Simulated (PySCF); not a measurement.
# One shape, several levels: GeSiH6O2 (SMILES O[SiH2][O][GeH3])

Aim: a comparison of 3 runs (HF/pc-0, HF/pc-1, HF/aug-pc-1) of GeSiH6O2. 

Program for the calculation: PySCF 2.14.0.

## 1. Starting point

GeSiH6O2 has 10 atoms, charge 0, and is taken as a singlet. As SMILES, `O[SiH2][O][GeH3]`. The coordinates come from a PBE0-D4/def2-TZVP relaxation. This is one conformer, not always the lowest.

Bond lengths: O1–Si2 1.644 Å, Si2–O3 1.628 Å, O3–Ge4 1.779 Å, O1–H5 0.958 Å, Si2–H6 1.484 Å, Si2–H7 1.482 Å, Ge4–H8 1.536 Å, Ge4–H9 1.533 Å, Ge4–H10 1.538 Å. Some angles: O1–Si2–O3 112.9°, Si2–O3–Ge4 133.2°, O1–Si2–H6 110.7°, O1–Si2–H7 104.1°, O3–Si2–H6 106.1°, O3–Si2–H7 110.8°, Si2–O1–H5 117.7°, O3–Ge4–H8 108.0°, O3–Ge4–H9 105.7°, O3–Ge4–H10 108.6°.

## 2. The polarisability at HF/pc-0 (run 1)

job.py reads:

```python
# O[SiH2][O][GeH3]
import numpy
from pyscf import gto
from pyscf.prop.polarizability import rhf

molecule = gto.M(
    atom='''
O       -0.957000       0.534300      -1.837000
Si      -0.269600       1.231000      -0.516600
O       -0.183600       0.224100       0.759400
Ge       0.677700      -1.306100       1.047300
H       -1.897200       0.352500      -1.805900
H       -1.065300       2.399400      -0.065200
H        1.086100       1.615800      -0.975900
H       -0.235000      -2.455400       0.594700
H        0.937500      -1.358000       2.557200
H        1.989300      -1.288900       0.244900
''',
    charge=0,
    max_memory=1860,
    basis='pc-0',
    verbose=3,
)

calc0 = molecule.RHF()
calc0.conv_tol = 1e-10
calc0.kernel()
if not calc0.converged:
    calc0 = calc0.newton().run(calc0.mo_coeff, calc0.mo_occ)

etot = calc0.e_tot
print('Final energy', etot)
pol = rhf.Polarizability(calc0)
alpha = pol.polarizability()
print('isotropic polarizability %.4f bohr^3' % (numpy.trace(alpha) / 3))
alpha_w = pol.polarizability_with_freq(freq=0.0774)
beta = pol.hyper_polarizability()
```

The run is started by

```
OMP_NUM_THREADS=1 python job.py
```

What it wrote:

```text
converged SCF energy = -2515.32986039395
Final energy -2515.329860393947
isotropic polarizability 43.3385 bohr^3
```

Run time: 35 s. Hardware: 1 thread of Arm Neoverse V1, shared host; peak memory 0.14 GiB.

## 3. The polarisability at HF/pc-1 (run 2)

input.py reads:

```python
import numpy
from pyscf import gto, scf
from pyscf.prop.polarizability import rhf

mol = gto.M(
    atom=[
    ('O', (-0.957000, 0.534300, -1.837000)),
    ('Si', (-0.269600, 1.231000, -0.516600)),
    ('O', (-0.183600, 0.224100, 0.759400)),
    ('Ge', (0.677700, -1.306100, 1.047300)),
    ('H', (-1.897200, 0.352500, -1.805900)),
    ('H', (-1.065300, 2.399400, -0.065200)),
    ('H', (1.086100, 1.615800, -0.975900)),
    ('H', (-0.235000, -2.455400, 0.594700)),
    ('H', (0.937500, -1.358000, 2.557200)),
    ('H', (1.989300, -1.288900, 0.244900)),
],
    verbose=3,
    max_memory=1860,
    basis='pc-1',
    charge=0,
)

mf = scf.RHF(mol)
mf.conv_tol = 1e-10
mf.kernel()
if not mf.converged:
    mf = mf.newton().run(mf.mo_coeff, mf.mo_occ)

energy = mf.e_tot
print('E = %.10f Eh' % energy)
pol = rhf.Polarizability(mf)
alpha = pol.polarizability()
print('isotropic polarizability %.4f bohr^3' % (numpy.trace(alpha) / 3))
alpha_w = pol.polarizability_with_freq(freq=0.0774)
beta = pol.hyper_polarizability()
```

The run is started by

```
OMP_NUM_THREADS=1 python input.py
```

What it wrote:

```text
converged SCF energy = -2517.45716804927
E = -2517.4571680493 Eh
isotropic polarizability 49.8200 bohr^3
```

Wall time 97 s (1 thread of Arm Neoverse V1, shared host); peak memory 0.22 GiB.

## 4. The polarisability at HF/aug-pc-1 (run 3)

mol.xyz reads:

```xyz
10

O     -0.957000     0.534300    -1.837000
Si    -0.269600     1.231000    -0.516600
O     -0.183600     0.224100     0.759400
Ge     0.677700    -1.306100     1.047300
H     -1.897200     0.352500    -1.805900
H     -1.065300     2.399400    -0.065200
H      1.086100     1.615800    -0.975900
H     -0.235000    -2.455400     0.594700
H      0.937500    -1.358000     2.557200
H      1.989300    -1.288900     0.244900
```

input.py reads:

```python
import numpy
from pyscf import gto
from pyscf.prop.polarizability import rhf

molecule = gto.Mole()
molecule.atom = 'mol.xyz'
molecule.charge = 0
molecule.verbose = 4
molecule.max_memory = 1860
molecule.basis = 'aug-pc-1'
molecule.build()

myscf = molecule.RHF()
myscf.conv_tol = 1e-10
myscf.kernel()
if not myscf.converged:
    myscf = myscf.newton().run(myscf.mo_coeff, myscf.mo_occ)

e_final = myscf.e_tot
print('Final energy', e_final)
pol = rhf.Polarizability(myscf)
alpha = pol.polarizability()
print('isotropic polarizability %.4f bohr^3' % (numpy.trace(alpha) / 3))
alpha_w = pol.polarizability_with_freq(freq=0.0774)
beta = pol.hyper_polarizability()
```

The run is started by

```
OMP_NUM_THREADS=1 python input.py
```

What it wrote:

```text
PySCF version 2.14.0

[... 66 lines left out ...]
converged SCF energy = -2517.47739511251
Final energy -2517.477395112515
[... 2 lines left out ...]
isotropic polarizability 57.2815 bohr^3
```

Run time: 10 min. Hardware: 1 thread of Arm Neoverse V1, shared host; peak memory 0.82 GiB.

## 5. Overview of the runs

| run | level | energy (Eh) | dipole moment (D) | HOMO energy (eV) | LUMO energy (eV) | wall time |
| --- | --- | --- | --- | --- | --- | --- |
| 1 | HF/pc-0 | -2515.329860 | 1.55 | -11.84 | 4.46 | 35 s |
| 2 | HF/pc-1 | -2517.457168 | 1.45 | -12.14 | 3.48 | 97 s |
| 3 | HF/aug-pc-1 | -2517.477395 | 1.37 | -12.11 | 0.82 | 10 min |

## 6. Results

| quantity | value |
| --- | --- |
| run 3: total energy | -2517.47740 Eh |
| run 3: dipole moment | 1.37 D |
| run 3: HOMO energy | -12.11 eV |
| run 3: LUMO energy | 0.82 eV |
| run 3: HOMO–LUMO gap | 12.92 eV |
| run 3: mean static polarisability | 57.3 bohr³ |
| run 3: mean polarisability at ω = 0.0774 Eh | 58.8 bohr³ |

The dipole moment (its size) runs from 1.37 D (HF/aug-pc-1) to 1.55 D (HF/pc-0). The HOMO–LUMO gap runs from 12.92 eV (HF/aug-pc-1) to 16.30 eV (HF/pc-0). All runs together took 12 min, the longest 10 min.
